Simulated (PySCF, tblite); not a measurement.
**C₅H₇Cl₂FGe: geometry, infrared bands and NMR shifts**

Aim: predict the infrared bands and NMR shifts of C₅H₇Cl₂FGe (`C=[C]([GeH3])C(=C)C(F)(Cl)Cl`).

Programs: tblite 0.8.0 and PySCF 2.14.0, with density-fitted response routines of our own. Each step states its level of theory. These are calculated values for one molecule in the gas phase, unless marked as measured. Atoms count from 0, in the outputs and in this text.

## (1) The molecule as given

16 atoms, charge 0, multiplicity 1; geometry from: force field or distance geometry start.

Bonds of the start (Å): C0–C1 1.33, C1–Ge2 1.92, C1–C3 1.45, C3–C4 1.31, C3–C5 1.49, C5–F6 1.38, C5–Cl7 1.79, C5–Cl8 1.76, C0–H9 1.07, C0–H10 1.10, Ge2–H11 1.55, Ge2–H12 1.53, Ge2–H13 1.56, C4–H14 1.10, C4–H15 1.08.

## (2) Relaxing the molecule with GFN2-xTB

What the job is given:

```
{"job": {"kind": "relax", "xc": "GFN2-xTB", "basis": "xTB"}, "charge": 0, "multiplicity": 1}
C     -0.510200    -1.165700     1.310600
C     -0.502000    -0.271000     0.325000
Ge    -2.198100     0.349300    -0.317900
C      0.707000     0.258800    -0.278300
C      0.703700     1.142000    -1.244100
C      2.048200    -0.200600     0.196200
F      3.041100     0.437600    -0.523400
Cl     2.084300    -1.968600    -0.103700
Cl     2.336500     0.020000     1.915100
H      0.356600    -1.592300     1.768900
H     -1.484600    -1.498400     1.697000
H     -2.710900     1.475600     0.619600
H     -2.139400     0.837600    -1.765900
H     -3.134900    -0.898200    -0.257800
H     -0.221900     1.554800    -1.673200
H      1.617100     1.527900    -1.679600
```

Launch:

```console
$ OMP_NUM_THREADS=1 python probes_run.py task.json out
```

This one command runs all jobs of the session in turn.

**Question.** This job is followed by: GFN2-xTB harmonic vibrations, gas phase; GIAO PBE0/pcSseg-1 NMR shielding, non-relativistic, gas phase. What will the session give for the following? strongest single infrared mode (GFN2-xTB); zero-point energy (GFN2-xTB); ¹³C shifts against TMS (PBE0/pcSseg-1); ¹H shifts against TMS (PBE0/pcSseg-1, means over atoms taken as alike); ⁷³Ge shifts against GeMe4 (PBE0/pcSseg-1); ¹⁹F shifts against CFCl3 (PBE0/pcSseg-1); ³⁵Cl shifts against HCl (PBE0/pcSseg-1, means over atoms taken as alike).

As calculated:

| quantity | value |
| --- | --- |
| strongest single infrared mode (GFN2-xTB) | 775 cm⁻¹, 440 km/mol |
| zero-point energy (GFN2-xTB) | 60.2 kcal/mol |
| ¹³C shifts against TMS (PBE0/pcSseg-1) | 154.8, 144.6, 142.7, 134.0, 127.2 ppm |
| ¹H shifts against TMS (PBE0/pcSseg-1, means over atoms taken as alike) | 6.94, 6.42, 6.07, 5.59, 4.01 ppm |
| ⁷³Ge shifts against GeMe4 (PBE0/pcSseg-1) | -215 ppm |
| ¹⁹F shifts against CFCl3 (PBE0/pcSseg-1) | -66.4 ppm |
| ³⁵Cl shifts against HCl (PBE0/pcSseg-1, means over atoms taken as alike) | 457 ppm |

**Reading.** Relaxing lowered the energy by 0.367 eV in 81 steps; the close pair that moved most is Ge2–H13, from 1.561 to 1.492 Å. The lowest mode is slightly imaginary (13i cm⁻¹), a soft motion within the noise of the Hessian, so the minimum is not strictly shown. The strongest single mode, at 775 cm⁻¹, has its largest shares on H13, H12 and H11 (the list is cut at 3 atoms). GFN2-xTB is a fitted tight-binding method: band positions and strengths are rough. Its intensities can rank the bands wrongly. C5 stands next to heavy halogen, whose spin-orbit shielding this run leaves out, so the computed shift lies too far downfield, most of all for carbon beside Br or I. At PBE0/pcSseg-1: Shielding is most anisotropic at Cl7, Cl8 (span 763 ppm, paramagnetic term -653 ppm). Spin-orbit coupling is left out, which matters for shieldings and couplings at and beside the heavy atoms.

Wall time with 16 atoms in the input: PBE0/pcSseg-1 NMR shielding in PySCF, 73 s, on one thread of Intel Xeon at 2.7 GHz. Time covers all that its run computed. The hosts were shared with other jobs.
